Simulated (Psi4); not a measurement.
# CH2InN (SMILES N#[C][InH2]): HF/def2-QZVP (density fitting, core potential, sweep point 5)

What is the vertical ionisation energy of CH2InN at HF/def2-QZVP (density fitting, core potential, sweep point 5)? 

The calculation is run with Psi4 1.11.

## 1. The molecule

The species is CH2InN (5 atoms), meant as a singlet with charge 0. As SMILES, `N#[C][InH2]`. The shape is that of a PBE0-D4/def2-TZVP optimisation.

Bond lengths: N1–C2 1.154 Å, C2–In3 2.136 Å, In3–H4 1.704 Å, In3–H5 1.704 Å. Angles: N1–C2–In3 180.0°, C2–In3–H4 114.3°, C2–In3–H5 114.4°, H4–In3–H5 131.3°.

## 2. The energy at HF/def2-QZVP (density fitting, core potential, sweep point 5)

Contents of calc.dat:

```
memory 1600 mb

molecule {
  N      0.144900    -1.912500     1.592000
  C      0.082200    -1.031400     0.848900
  In    -0.033600     0.599300    -0.526000
  H     -1.022800     0.306000    -1.881900
  H      0.879300     1.965100    -0.074400
  symmetry c1
}

set {
  basis def2-QZVP
  puream true
  scf_type df
}

energy('scf')
```

Launch:

```sh
$ psi4 calc.dat calc.out -n 1
```

calc.out:

```text
[...]
    !!!  WARNING: ECP capability is in beta. Please check occupations closely.  !!!
[...]
  Running in c1 symmetry.
[...]
  Nuclear repulsion =   91.016401269210164
[...]
  Multiplicity = 1
[...]
  Nalpha       = 18
  Nbeta        = 18
[...]
    Number of basis functions: 256
[...]
   @DF-RHF iter   1:  -282.64153726932113   -1.84071e+00   1.62445e-03 ADIIS/DIIS
[...]
   @DF-RHF iter   8:  -282.70737553697734   -7.80901e-07   9.17010e-07 DIIS
[...]
    Orbital Energies [Eh]
    ---------------------
    Doubly Occupied:
       1A    -15.560741     2A    -11.236212     3A     -5.424146
       4A     -3.685368     5A     -3.677467     6A     -3.675570
       7A     -1.200082     8A     -1.074914     9A     -1.067828
      10A     -1.066638    11A     -1.064738    12A     -1.061731
      13A     -0.666180    14A     -0.561118    15A     -0.483755
      16A     -0.473453    17A     -0.461090    18A     -0.438574
[...]
  @DF-RHF Final Energy:  -282.70737553697734
   => Energetics <=
    Nuclear Repulsion Energy =             91.0164012692101636
    One-Electron Energy =                -641.6883285296615895
    Two-Electron Energy =                 267.9645517234740737
    Total Energy =                       -282.7073755369773380
[...]
 Multipole Moments:
 ------------------------------------------------------------------------------------
     Multipole            Electronic (a.u.)      Nuclear  (a.u.)        Total (a.u.)
 ------------------------------------------------------------------------------------
 L = 1.  Multiply by 2.5417464519 to convert [e a0] to [Debye]
 Dipole X            :         -1.8155172            1.7154038           -0.1001134
 Dipole Y            :         25.5571346          -24.1470439            1.4100908
 Dipole Z            :        -21.5495376           20.3605645           -1.1889731
 Magnitude           :                                                    1.8471696
[...]
```

It took 6 s on 1 thread of Intel Xeon Platinum 8488C (Sapphire Rapids), shared host; peak memory 0.46 GiB.

## 3. The doublet cation at the same level

Contents of job.inp:

```
memory 1600 MB

molecule {
  1 2
  N      0.144900    -1.912500     1.592000
  C      0.082200    -1.031400     0.848900
  In    -0.033600     0.599300    -0.526000
  H     -1.022800     0.306000    -1.881900
  H      0.879300     1.965100    -0.074400
  symmetry c1
}

set globals {
  reference uhf
  puream true
  scf_type df
  maxiter 150
}

energy("hf/def2-QZVP")
print_variables()
```

Launch:

```sh
$ psi4 job.inp job.out -n 1
```

job.out:

```text
[...]
    !!!  WARNING: ECP capability is in beta. Please check occupations closely.  !!!
[...]
  Running in c1 symmetry.
[...]
  Nuclear repulsion =   91.016401269210164
[...]
  Multiplicity = 2
[...]
  Nalpha       = 18
  Nbeta        = 17
[...]
    Number of basis functions: 256
[...]
   @DF-UHF iter   1:  -282.22007882955654   -1.41926e+00   1.54463e-03 DIIS/ADIIS
[...]
   @DF-UHF iter  17:  -282.30524334200476   -4.66674e-07   7.84638e-07 DIIS
[...]
   @S^2 Observed:                9.792596612E-01
[...]
    Orbital Energies [Eh]
    ---------------------
    Alpha Occupied:
       1A    -15.762098     2A    -11.418538     3A     -5.690673
       4A     -3.951241     5A     -3.947440     6A     -3.940972
       7A     -1.402932     8A     -1.348887     9A     -1.335821
      10A     -1.333477    11A     -1.329246    12A     -1.325508
      13A     -0.914220    14A     -0.818142    15A     -0.796958
      16A     -0.704673    17A     -0.663619    18A     -0.656071
    Alpha Virtual:
      19A     -0.201133    20A     -0.140584    21A     -0.098562
      22A     -0.079890    23A     -0.076324    24A     -0.064330
      25A     -0.051512    26A     -0.028897    27A     -0.016415
[...]
  @DF-UHF Final Energy:  -282.30524334200476
   => Energetics <=
    Nuclear Repulsion Energy =             91.0164012692101636
    One-Electron Energy =                -633.0637212827651865
    Two-Electron Energy =                 259.7420766715502509
    Total Energy =                       -282.3052433420047578
  UHF NO Occupations:
  HONO-2 :   16  A 1.9645264
  HONO-1 :   17  A 1.9394667
[...]
 Multipole Moments:
 ------------------------------------------------------------------------------------
     Multipole            Electronic (a.u.)      Nuclear  (a.u.)        Total (a.u.)
 ------------------------------------------------------------------------------------
 L = 1.  Multiply by 2.5417464519 to convert [e a0] to [Debye]
 Dipole X            :         -1.8582493            1.7154038           -0.1428455
 Dipole Y            :         26.1342411          -24.1470439            1.9871972
 Dipole Z            :        -22.0388002           20.3605645           -1.6782358
 Magnitude           :                                                    2.6049632
[...]
```

Run time: 8.1 s. Hardware: 1 thread of Intel Xeon Platinum 8488C (Sapphire Rapids), shared host; peak memory 0.46 GiB.

## 4. Results

At HF/def2-QZVP (density fitting, core potential, sweep point 5):

| quantity | value |
| --- | --- |
| singlet CH2InN: total energy | -282.70738 Eh |
| singlet CH2InN: dipole moment | 4.70 D |
| singlet CH2InN: HOMO energy | -11.93 eV |
| singlet CH2InN: LUMO energy | -0.13 eV |
| singlet CH2InN: HOMO–LUMO gap | 11.81 eV |
| doublet cation: total energy | -282.30524 Eh |
| doublet cation: HOMO energy (highest over α and β) | -16.90 eV |
| doublet cation: LUMO energy (lowest over α and β) | -9.92 eV |
| doublet cation: ⟨S²⟩ | 0.979 |
| vertical ionisation energy (to the doublet cation) | 10.943 eV |

What this shows: The vertical ionisation energy comes to 10.94 eV (1056 kJ/mol). −ε(HOMO) before ionisation, 11.93 eV, is 0.99 eV above this ionisation energy. ⟨S²⟩ (doublet cation) is 0.98 where a pure doublet has 0.75: the reference is spin-contaminated.
